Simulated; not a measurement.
**TlAgS2 (I-III-VI2 ordering on wurtzite lattice): testing the settings of Wannier runs**

Which of these Wannier inputs for TlAgS2 (I-III-VI2 ordering on wurtzite lattice) end well? Each is run as it stands.

Program: an electronic-structure code. Level of theory: plane waves, PAW; the settings change from run to run, as each input shows. These are calculated values, not measurements.

**1. The structure to begin with**

The structure is trigonal, space group P3m1 (No. 156). Conventional cell: a = 4.193 Å, b = 4.193 Å, c = 6.810 Å, α = 90.00°, β = 90.00°, γ = 120.00°. Ag (site symmetry 3m) is surrounded by 4 S at 2.49 to 2.63 Å. Around Tl (site symmetry 3m) lie 4 S at 2.49 to 2.66 Å. S (site symmetry 3m) has 1 Ag at 2.63 Å and 3 Tl at 2.66 Å as nearest neighbours. S (site symmetry 3m) is surrounded by 1 Tl at 2.49 Å and 3 Ag at 2.49 Å.

Coordinates:

```cif
data_structure
_symmetry_space_group_name_H-M 'P 1'
_symmetry_Int_Tables_number 1
_cell_length_a 4.1932
_cell_length_b 4.1932
_cell_length_c 6.8103
_cell_angle_alpha 90.000
_cell_angle_beta 90.000
_cell_angle_gamma 120.000
_cell_volume 103.70
loop_
_atom_site_label
_atom_site_type_symbol
_atom_site_fract_x
_atom_site_fract_y
_atom_site_fract_z
_atom_site_occupancy
Ag1 Ag 0.33333 0.66667 0.97591 1
Tl1 Tl 0.66667 0.33333 0.52347 1
S1 S 0.33333 0.66667 0.36145 1
S2 S 0.66667 0.33333 0.88917 1
```

Cell and atoms come from an earlier r2SCAN relaxation. No run includes spin-orbit coupling, which matters for Tl.

**2. Input 1**

Contents of input.yaml:

```yaml
crystal:
  lattice:
    - [4.1932489795, 0.0, 0.0]
    - [-2.0966244897, 3.6314601407, 0.0]
    - [0.0, 0.0, 6.8102866617]
  atoms:
    - { symbol: Ag, position: [0.3333333333, 0.6666666667, -0.0240895369] }
    - { symbol: Tl, position: [0.6666666667, 0.3333333333, 0.5234695523] }
    - { symbol: S, position: [0.3333333333, 0.6666666667, 0.3614458957] }
    - { symbol: S, position: [0.6666666667, 0.3333333333, 0.8891740889] }
kpoints:
  mp_grid: { grid: [6, 6, 4] }
  band_path:
    path:
      - [[0.0, 0.0, 0.0], [0.5, 2.523086495081e-17, -1.301346058437e-18], [0.3333333333333, 0.3333333333333, -1.301346058432e-18], [0.0, 0.0, 0.0], [2.646396416673e-35, -6.143807237976e-36, 0.5], [0.5, 2.523086495081e-17, 0.5], [0.3333333333333, 0.3333333333333, 0.5], [2.646396416673e-35, -6.143807237976e-36, 0.5]]
      - [[0.5, 2.523086495081e-17, 0.5], [0.5, 2.523086495081e-17, -1.301346058437e-18]]
      - [[0.3333333333333, 0.3333333333333, 0.5], [0.3333333333333, 0.3333333333333, -1.301346058432e-18]]
    npoints: 10
hamiltonian:
  xc: r2scan
scf:
  occupations: { method: fermi_dirac, width: 0.02 }
  n_extra_bands: 16
output:
  forces: false
  stress: false
  eigenvalues: true
  wannier:
    kmesh: [6, 6, 4]
    projections:
      - { species: S, l: s, shell: 3 }
      - { species: S, l: p, shell: 3 }
      - { species: Ag, l: s, shell: 5 }
      - { species: Ag, l: p, shell: 5 }
      - { species: Tl, l: s, shell: 6 }
      - { species: Tl, l: p, shell: 6 }
    minimise: true
    write_hr: true
    conv_tol: 1.0e-08
    max_iter: 3000
    disentanglement: { window: [-18.76, 23.24], frozen_window: [-0.76, 8.74] }
  write_density: true
  write_potential: true
  elf: true
  volumetric_format: npy
```

On the command line:

```console
$ dft run input.yaml --threads 4 --pin off --max-ram 3686MiB --backend cpu --events-out ev --progress --plain --runs-dir out
```

The program printed:

```text
Warning: RAYON_NUM_THREADS=4 ignored (pool sized by the plan → 4); use --threads N
Ag: the file doesn't list 5p, so it is added from the neutral free atom; the dataset's partial waves leave at most 1.1e-2 of an orbital's norm unspanned inside its sphere
scf.n_extra_bands = 16 over 22 filled bands (N_el = 44.0): the run solves 38 bands
Engine: dft, aarch64-unknown-linux-gnu
Pseudopotentials: kind: paw
Pseudopotential: Ag, paw, valence charge 19, recommended cutoff 500 eV (meta_gga), Ag.paw
Pseudopotential: Tl, paw, valence charge 13, recommended cutoff 500 eV (meta_gga), Tl.paw
Pseudopotential: S, paw, valence charge 6, recommended cutoff 500 eV (meta_gga), S.paw
Functional definition: r2SCAN
  parameter k0 = 0.174
  parameter k1 = 0.065
  parameter a1 = 4.9479
  exchange = r2scan_x(k0 = k0, k1 = k1, a1 = a1)
  correlation = r2scan_c
Crystal: 4 atoms, lattice volume = 103.704 Å³
Basis set: ecut = 500 eV, 2635 PW (Γ), exchange–correlation on 128×128×200 points (64 copies of the dense FFT grid, shifted against one another)
Bands: 38, of which v1, the nominal top of the filled ones, is band 22 counted from 1 (21 counted from 0)
Symmetry: 6 space group operations
Space group: P3m1 (ITA 156), of the structure as read, at distance tolerance 4.7e-5 Å
k-points: 24 of 144 (time reversal used)
Non-local potential: Ag, projectors of the file, l = 0: 3, l = 1: 2, l = 2: 2, l = 3: 1
Non-local potential: Tl, projectors of the file, l = 0: 2, l = 1: 2, l = 2: 2, l = 3: 1
Non-local potential: S, projectors of the file, l = 0: 2, l = 1: 2, l = 2: 2
PAW form: soft (Blöchl's): semilocal exchange-correlation on the pseudo side does not see the compensation charge
PAW frozen core: Ag, regenerated for the run's functional (the file was generated under x = pbe(κ = 0.804, μ = 0.2195149727645171), c = pbe(β = 0.06672455060314922))
PAW frozen core: Tl, regenerated for the run's functional (the file was generated under x = pbe(κ = 0.804, μ = 0.2195149727645171), c = pbe(β = 0.06672455060314922))
PAW frozen core: S, regenerated for the run's functional (the file was generated under x = pbe(κ = 0.804, μ = 0.2195149727645171), c = pbe(β = 0.06672455060314922))
PAW one-centre angular grid: Ag, 590 points (default); XC on 160 Gauss nodes
PAW one-centre angular grid: Tl, 590 points (default); XC on 160 Gauss nodes
PAW one-centre angular grid: S, 302 points (default); XC on 160 Gauss nodes
Initial density: superposition of atomic densities (neutral atoms: chi_scale 0, normalization atom), corrected by the library's trained network
Initial wavefunctions: pseudopotential atomic-orbital guess
Functional: x = r2scan, c = r2scan; τ floored in thin density (d = 2e-4 eV/Å³)
SCF iter   1: F=—  HF=-20874.836972 eV  |F-HF|=—  |Δ(HF+E_count)|=         —  Δρ=1.00e-2  dr2=1.65e-1  dr2_τ=2.99e-2  ethr=1.77e-3  ⟨swp⟩=6.1  Hψ=4338  notcnv=0  defer=126
preconditioner: auto → LDOS  [insulator: Δε(μ)=0.058 eV  Ē_g=15.670 eV  σ=0.020 eV  W_gap=0.55  n_scr=22 (ndim 8)  ℏωp=21.9 eV  f_vac=0.090  D(μ)=1.63/eV (n_scr^D=2)  ε∞_Penn≈2.9  β→1.0]
SCF iter   2: F=—  HF=-20874.830012 eV  |F-HF|=—  |Δ(HF+E_count)|=   6.96e-3  Δρ=4.23e-3  dr2=2.27e-2  dr2_τ=2.75e-3  ethr=3.74e-4  ⟨swp⟩=2.0  Hψ=1663  notcnv=0  defer=209
SCF iter   3: F=—  HF=-20874.823013 eV  |F-HF|=—  |Δ(HF+E_count)|=   7.00e-3  Δρ=1.76e-3  dr2=4.95e-3  dr2_τ=5.39e-4  ethr=5.16e-5  ⟨swp⟩=3.0  Hψ=1437  notcnv=0  defer=209
SCF iter   4: F=—  HF=-20874.821782 eV  |F-HF|=—  |Δ(HF+E_count)|=   1.23e-3  Δρ=6.85e-4  dr2=8.57e-4  dr2_τ=3.06e-5  ethr=1.12e-5  ⟨swp⟩=2.0  Hψ=1262  notcnv=0  defer=209
SCF iter   5: F=—  HF=-20874.821566 eV  |F-HF|=—  |Δ(HF+E_count)|=   2.16e-4  Δρ=1.71e-4  dr2=3.29e-5  dr2_τ=2.62e-6  ethr=1.95e-6  ⟨swp⟩=2.0  Hψ=1084  notcnv=0  defer=209
SCF iter   6: F=—  HF=-20874.821532 eV  |F-HF|=—  |Δ(HF+E_count)|=   3.37e-5  Δρ=4.11e-5  dr2=2.01e-6  dr2_τ=1.43e-7  ethr=7.49e-8  ⟨swp⟩=2.0  Hψ=952  notcnv=0  defer=209
SCF iter   7: F=-20874.821532 eV  HF=-20874.821532 eV  |F-HF|=1.51e-8  |Δ(HF+E_count)|=   5.56e-8  Δρ=1.03e-5  dr2=6.94e-8  dr2_τ=1.20e-8  ethr=2.27e-10  ⟨swp⟩=8.1  Hψ=4775  notcnv=0
SCF 1 converged in 7 iterations: F = -20874.821532 eV  dr2 = 6.94e-8
NSCF: frozen V_eff on 93 k-points
NSCF: frozen V_eff on 26 k-points
the Wannier pass solved 26 of the 144 points of its mesh, and has the states at the others by symmetry: states obtained by the crystal's operations at points that were solved too leave a residual of 4.03e-13 eV (read by the count's bands and the next), within 5.56e-6 eV
NSCF: frozen V_eff on 26 k-points
the Wannier pass solved 26 of the 144 points of its mesh, and has the states at the others by symmetry: states obtained by the crystal's operations at points that were solved too leave a residual of 7.73e-13 eV (read by the count's bands and the next), within 5.56e-6 eV
SCF converged after 7 iterations
Free energy (F): -20874.821532 eV
Harris-Foulkes:  -20874.821532 eV  (|F-HF|=1.51e-8)
Internal energy: -20874.820685 eV  (E = F + TS)
E sigma→0 (E₀):  -20874.821109 eV
Entropy (-TS):   -0.000847 eV (-0.212 meV/atom)
Fermi energy:    7.008766 eV
--- Per-component energies (eV) ---
  E_band       = -470.385941
  E_kinetic    = 1076.378247
  E_local      = -4994.514963  (includes V_loc(G=0)·N_el)
  E_nonlocal   = 457.962273
  E_hartree    = 2140.046336
  E_xc         = -575.285391
  E_vxc        = -602.055238  (∫ρ·V_xc dr)
  E_paw        = -15340.421333  (= ΣΔE_a)
  E_vpaw       = -727.953402  (= ΣTr[D̂ρ^β])
  E_aug_tail   = 0.000083  (compensation charges beyond the density's cutoff)
  E_vtau       = 39.717495  (kinetic-family band-sum trace: ∫τ·v_τ [+ j·A + Jᵃ·Aᵃ] dr)
  E_ewald      = -3639.296855
  E_core_change = 0.310917  (= ΣΔE_core)
  E_smearing   = -0.000847  (= −TS)
  E_closure    = 0.000000  (closes the sum)
  Σ components = -20874.821532   (vs F -20874.821532, Δ=0.00e0)
--- Band table (eV; the first three rows and the last of 24) ---
  k-point 0: bands = ["-86.4426", "-49.1022", "-49.0741", "-49.0741", "-7.3447", "-6.8597", "-5.4031", "-5.4031", "-5.1897", "-5.1897", "-4.7756", "0.4342", "2.0319", "2.0319", "2.7672", "3.4348", "3.4348", "4.6854", "4.6854", "5.6593", "6.2035", "7.2369", "7.2369", "9.4718", "11.8193", "11.8193", "12.6125", "14.3162", "14.7185", "14.7185", "15.7758", "16.1835", "16.1835", "17.7961", "17.8583", "17.8583", "19.0366", "20.4668"]
  k-point 1: bands = ["-86.4426", "-49.1022", "-49.0741", "-49.0741", "-7.3153", "-6.8624", "-5.4032", "-5.4032", "-5.1898", "-5.1898", "-4.8480", "0.4798", "2.0321", "2.0321", "3.0350", "3.4212", "3.4212", "4.7324", "4.7324", "4.8856", "6.8402", "7.1831", "7.1831", "9.6970", "11.8226", "11.8226", "12.0228", "13.6677", "14.4681", "14.4681", "15.8661", "16.6167", "16.6167", "18.4052", "18.4052", "18.7136", "19.5654", "20.1671"]
  k-point 2: bands = ["-86.4426", "-49.1022", "-49.0741", "-49.0741", "-7.2840", "-6.8659", "-5.4032", "-5.4032", "-5.1900", "-5.1900", "-4.9199", "0.5205", "2.0322", "2.0322", "3.4083", "3.4083", "3.5174", "4.1944", "4.7803", "4.7803", "7.1280", "7.1280", "7.1724", "10.0240", "11.5217", "11.8290", "11.8290", "13.0430", "14.2619", "14.2619", "15.9663", "17.3222", "17.3222", "18.3773", "18.4177", "18.4177", "20.2242", "20.2242"]
  k-point 23: bands = ["-86.4425", "-49.1021", "-49.0750", "-49.0747", "-7.1755", "-6.6532", "-5.3408", "-5.2037", "-5.1927", "-4.7923", "-4.3975", "-0.3601", "2.2138", "2.4598", "2.6480", "3.0906", "3.1498", "3.4941", "3.6916", "4.6256", "4.8202", "5.6163", "8.1885", "10.8972", "10.9362", "12.2288", "13.4353", "13.6102", "15.2922", "15.3032", "16.0954", "16.6795", "18.3138", "18.4263", "19.7984", "20.6362", "20.8361", "21.4911"]
Wannier search: line search 1 of at most 3000: gauge-dependent spread (as the search counts it) 76.6921607 Å², largest recent change 4.2e1 Å² and fall left 1.4e1 Å² against conv_tol 1.0e-8 Å², 0 stops escaped
Error: MLWF gauge products (tight-binding model / AHC scan) refused: disentanglement did not converge (10000 iterations: Ω_I 24.157076 Å², its fractional change at most 1.715e-9 over the stop's window, against a conv_tol of 1e-10) — raise output.wannier.disentanglement.mix (β = 1.0 is wannier90's bcc-Fe tutorial18 setting) or try other windows
```

Run time: 37 s. Hardware: 4 threads of Arm Neoverse V2, shared host; peak memory 0.83 GiB.

The run did not converge. The last message names the cause.

**3. Input 2**

Edit input.yaml of step 2 so:

```diff
@@ -19,6 +19,6 @@
 hamiltonian:
-  xc: r2scan
+  xc: pbe
 scf:
   occupations: { method: fermi_dirac, width: 0.02 }
-  n_extra_bands: 16
+  n_extra_bands: 6
 output:
@@ -29,9 +29,3 @@
     kmesh: [6, 6, 4]
-    projections:
-      - { species: S, l: s, shell: 3 }
-      - { species: S, l: p, shell: 3 }
-      - { species: Ag, l: s, shell: 5 }
-      - { species: Ag, l: p, shell: 5 }
-      - { species: Tl, l: s, shell: 6 }
-      - { species: Tl, l: p, shell: 6 }
+    projections: [{ species: Ag, l: f }]
     minimise: true
@@ -39,7 +33,2 @@
     conv_tol: 1.0e-08
-    max_iter: 3000
-    disentanglement: { window: [-18.76, 23.24], frozen_window: [-0.76, 8.74] }
-  write_density: true
-  write_potential: true
-  elf: true
-  volumetric_format: npy
+    max_iter: 1000
```

On the command line:

```console
$ dft run input.yaml --threads 4 --pin off --max-ram 3686MiB --backend cpu --events-out ev --progress --plain --runs-dir out
```

The program printed:

```text
Error: inconsistent input (output.wannier.projections): the file of Ag doesn't list 4f, and it can't be added: PBE doesn't bind the shell 4f of the free atom, whose level lies at +1.09 eV. Type an atom or ion with it (hamiltonian.pseudopotentials.projection_atoms), take another file or name another shell
```

Run time: 0.07 s. Hardware: 4 threads of Arm Neoverse V2, shared host; peak memory 0.083 GiB.

Diagnosis: The program refused the input. F orbitals are asked of an element that binds none here. To mend it, project on valence shells.

**4. Input 3**

Edit input.yaml of step 3 so:

```diff
@@ -29,3 +29,3 @@
     kmesh: [6, 6, 4]
-    projections: [{ species: Ag, l: f }]
+    projections: []
     minimise: true
```

On the command line:

```console
$ dft run input.yaml --threads 4 --pin off --max-ram 3686MiB --backend cpu --events-out ev --progress --plain --runs-dir out
```

The program printed:

```text
Error: invalid value for `output.wannier.projections`: must list at least one trial orbital
```

It took 0.05 s on 4 threads of Arm Neoverse V2, shared host; peak memory 0.082 GiB.

**Diagnosis.** The program refused the input. No trial orbital is listed. Fix: list the trial orbitals.

**5. Input 4**

Edit input.yaml of step 4 so:

```diff
@@ -29,3 +29,3 @@
     kmesh: [6, 6, 4]
-    projections: []
+    projections: [{ species: S, l: p, shell: 3 }]
     minimise: true
@@ -34 +34,6 @@
     max_iter: 1000
+    disentanglement: { window: [-5.43, 21.89], frozen_window: [2.52, 11.34] }
+  write_density: true
+  write_potential: true
+  elf: true
+  volumetric_format: npy
```

On the command line:

```console
$ dft run input.yaml --threads 4 --pin off --max-ram 3686MiB --backend cpu --events-out ev --progress --plain --runs-dir out
```

The program printed:

```text
Warning: RAYON_NUM_THREADS=4 ignored (pool sized by the plan → 4); use --threads N
scf.n_extra_bands = 6 over 22 filled bands (N_el = 44.0): the run solves 28 bands
[... 2 set-up lines as earlier in the session ...]
Pseudopotential: Ag, paw, valence charge 19, recommended cutoff 420 eV (normal), Ag.paw
Pseudopotential: Tl, paw, valence charge 13, recommended cutoff 420 eV (normal), Tl.paw
Pseudopotential: S, paw, valence charge 6, recommended cutoff 420 eV (normal), S.paw
Functional definition: PBE
  parameter kappa = 0.804
  parameter beta = 0.06672455060314922
  exchange = pbe_x(kappa = kappa, mu = beta*pi^2/3)
  correlation = pbe_c(beta = beta)
Crystal: 4 atoms, lattice volume = 103.704 Å³
Basis set: ecut = 420 eV, 1985 PW (Γ)
Bands: 28, of which v1, the nominal top of the filled ones, is band 22 counted from 1 (21 counted from 0)
[... 2 set-up lines as earlier in the session ...]
k-points: 24 of 144 (time reversal used)
[... 4 set-up lines as earlier in the session ...]
PAW one-centre angular grid: Ag, 590 points (default); XC on 64 Gauss nodes
PAW one-centre angular grid: Tl, 590 points (default); XC on 64 Gauss nodes
PAW one-centre angular grid: S, 110 points (default); XC on 64 Gauss nodes
[... 2 set-up lines as earlier in the session ...]
Functional: x = pbe(κ = 0.804, μ = 0.2195149727645171), c = pbe(β = 0.06672455060314922)
SCF iter   1: F=—  HF=-20839.213681 eV  |F-HF|=—  |Δ(HF+E_count)|=         —  Δρ=2.90e-3  dr2=2.84e-2  ethr=1.77e-3  ⟨swp⟩=6.2  Hψ=2989  notcnv=0
preconditioner: auto → LDOS  [insulator: Δε(μ)=0.095 eV  Ē_g=10.944 eV  σ=0.020 eV  W_gap=0.78  n_scr=22 (ndim 8)  ℏωp=21.9 eV  f_vac=0.089  D(μ)=0.68/eV (n_scr^D=2)  ε∞_Penn≈5.0  β→1.0]
SCF iter   2: F=—  HF=-20839.212190 eV  |F-HF|=—  |Δ(HF+E_count)|=   1.49e-3  Δρ=2.49e-3  dr2=8.95e-3  ethr=6.46e-5  ⟨swp⟩=3.0  Hψ=1270  notcnv=0  defer=31
SCF iter   3: F=—  HF=-20839.210433 eV  |F-HF|=—  |Δ(HF+E_count)|=   1.76e-3  Δρ=6.65e-4  dr2=5.48e-4  ethr=2.03e-5  ⟨swp⟩=2.0  Hψ=1050  notcnv=0  defer=31
SCF iter   4: F=—  HF=-20839.210324 eV  |F-HF|=—  |Δ(HF+E_count)|=   1.09e-4  Δρ=1.27e-4  dr2=5.40e-5  ethr=1.25e-6  ⟨swp⟩=2.8  Hψ=1130  notcnv=0  defer=31
SCF iter   5: F=—  HF=-20839.210297 eV  |F-HF|=—  |Δ(HF+E_count)|=   2.63e-5  Δρ=5.41e-5  dr2=4.99e-6  ethr=1.23e-7  ⟨swp⟩=2.0  Hψ=898  notcnv=0  defer=31
SCF iter   6: F=—  HF=-20839.210297 eV  |F-HF|=—  |Δ(HF+E_count)|=   2.55e-7  Δρ=1.47e-5  dr2=2.37e-7  ethr=1.13e-8  ⟨swp⟩=2.0  Hψ=898  notcnv=0  defer=31
SCF iter   7: F=-20839.210297 eV  HF=-20839.210297 eV  |F-HF|=1.36e-8  |Δ(HF+E_count)|=   1.68e-7  Δρ=3.39e-6  dr2=1.07e-8  ethr=2.27e-10  ⟨swp⟩=6.9  Hψ=2104  notcnv=0
SCF 1 converged in 7 iterations: F = -20839.210297 eV  dr2 = 1.07e-8
NSCF: frozen V_eff on 93 k-points
NSCF: frozen V_eff on 26 k-points
the Wannier pass solved 26 of the 144 points of its mesh, and has the states at the others by symmetry: states obtained by the crystal's operations at points that were solved too leave a residual of 3.51e-13 eV (read by the count's bands and the next), within 5.56e-6 eV
NSCF: frozen V_eff on 26 k-points
the Wannier pass solved 26 of the 144 points of its mesh, and has the states at the others by symmetry: states obtained by the crystal's operations at points that were solved too leave a residual of 2.71e-13 eV (read by the count's bands and the next), within 5.56e-6 eV
NSCF: frozen V_eff on 26 k-points
the Wannier pass solved 26 of the 144 points of its mesh, and has the states at the others by symmetry: states obtained by the crystal's operations at points that were solved too leave a residual of 3.00e-13 eV (read by the count's bands and the next), within 5.56e-6 eV
NSCF: frozen V_eff on 26 k-points
the Wannier pass solved 26 of the 144 points of its mesh, and has the states at the others by symmetry: states obtained by the crystal's operations at points that were solved too leave a residual of 4.35e-13 eV (read by the count's bands and the next), within 5.56e-6 eV
SCF converged after 7 iterations
Free energy (F): -20839.210297 eV
Harris-Foulkes:  -20839.210297 eV  (|F-HF|=1.36e-8)
Internal energy: -20839.209295 eV  (E = F + TS)
E sigma→0 (E₀):  -20839.209796 eV
Entropy (-TS):   -0.001003 eV (-0.251 meV/atom)
Fermi energy:    7.152423 eV
--- Per-component energies (eV) ---
  E_band       = -437.592536
  E_kinetic    = 1075.705072
  E_local      = -4987.289948  (includes V_loc(G=0)·N_el)
  E_nonlocal   = 456.424678
  E_hartree    = 2133.838399
  E_xc         = -605.974680
  E_vxc        = -547.152265  (∫ρ·V_xc dr)
  E_paw        = -15272.616311  (= ΣΔE_a)
  E_vpaw       = -702.960364  (= ΣTr[D̂ρ^β])
  E_aug_tail   = 0.000351  (compensation charges beyond the density's cutoff)
  E_ewald      = -3639.296855
  E_smearing   = -0.001003  (= −TS)
  E_closure    = -0.000000  (closes the sum)
  Σ components = -20839.210297   (vs F -20839.210297, Δ=0.00e0)
--- Band table (eV; the first three rows and the last of 24) ---
  k-point 0: bands = ["-83.7952", "-47.3132", "-47.2857", "-47.2857", "-6.5186", "-6.0789", "-4.6854", "-4.6854", "-4.4909", "-4.4909", "-4.0959", "0.8014", "2.3799", "2.3799", "3.0942", "3.7210", "3.7210", "5.0116", "5.0116", "5.7144", "6.4451", "7.4201", "7.4201", "9.2920", "11.6913", "11.6913", "12.4412", "14.1326"]
  k-point 1: bands = ["-83.7952", "-47.3132", "-47.2857", "-47.2857", "-6.4860", "-6.0850", "-4.6854", "-4.6854", "-4.4911", "-4.4911", "-4.1678", "0.8466", "2.3804", "2.3804", "3.3493", "3.7083", "3.7083", "5.0575", "5.0575", "5.0617", "6.9632", "7.3656", "7.3656", "9.5167", "11.6999", "11.6999", "11.8733", "13.4900"]
  k-point 2: bands = ["-83.7952", "-47.3132", "-47.2857", "-47.2857", "-6.4505", "-6.0930", "-4.6855", "-4.6855", "-4.4912", "-4.4912", "-4.2393", "0.8870", "2.3809", "2.3809", "3.6962", "3.6962", "3.8117", "4.4192", "5.1044", "5.1044", "7.2538", "7.3097", "7.3097", "9.8401", "11.3930", "11.7116", "11.7116", "12.8716"]
  k-point 23: bands = ["-83.7952", "-47.3132", "-47.2865", "-47.2863", "-6.3417", "-5.8818", "-4.6316", "-4.5043", "-4.4897", "-4.1109", "-3.7174", "0.0522", "2.5744", "2.7887", "2.9470", "3.4215", "3.4561", "3.7829", "3.9702", "4.8783", "5.0783", "5.8772", "8.2290", "10.7372", "10.8798", "12.0878", "13.2958", "13.4226"]
WARN: one of the run's output files is refused, and neither it nor the files that depend on it are written in full: <dir> frozen window holds 10 > num_wann = 6 bands at ik = 0 (ik counts from 0, the k-points of the .win, .mmn and .eig files from 1)
Error: frozen window holds 10 > num_wann = 6 bands at ik = 0 (ik counts from 0, the k-points of the .win, .mmn and .eig files from 1)
```

It took 14 s on 4 threads of Arm Neoverse V2, shared host; peak memory 0.64 GiB.

What is wrong: It ended in an error. The frozen window holds more states than there are functions. Cure: project on all shells that make up the frozen bands, or narrow the frozen window.

**6. How the runs ended**

| input | settings | ended | fault | time |
| --- | --- | --- | --- | --- |
| 1 | r2SCAN, 16 functions, 6×6×4, window -18.76 to 23.24 eV, frozen -0.76 to 8.74 eV | not converged | see the message | 37 s |
| 2 | PBE, 7 functions, 6×6×4 | refused | f orbitals are asked of an element that binds none here | 0.07 s |
| 3 | PBE, 0 functions, 6×6×4 | refused | no trial orbital is listed | 0.05 s |
| 4 | PBE, 6 functions, 6×6×4, window -5.43 to 21.89 eV, frozen 2.52 to 11.34 eV | stopped by an error | the frozen window holds more states than there are functions | 14 s |

In words: 1 not converged, 2 refused, 1 stopped by an error. No run passed without a fault or warning, so no result is quoted.
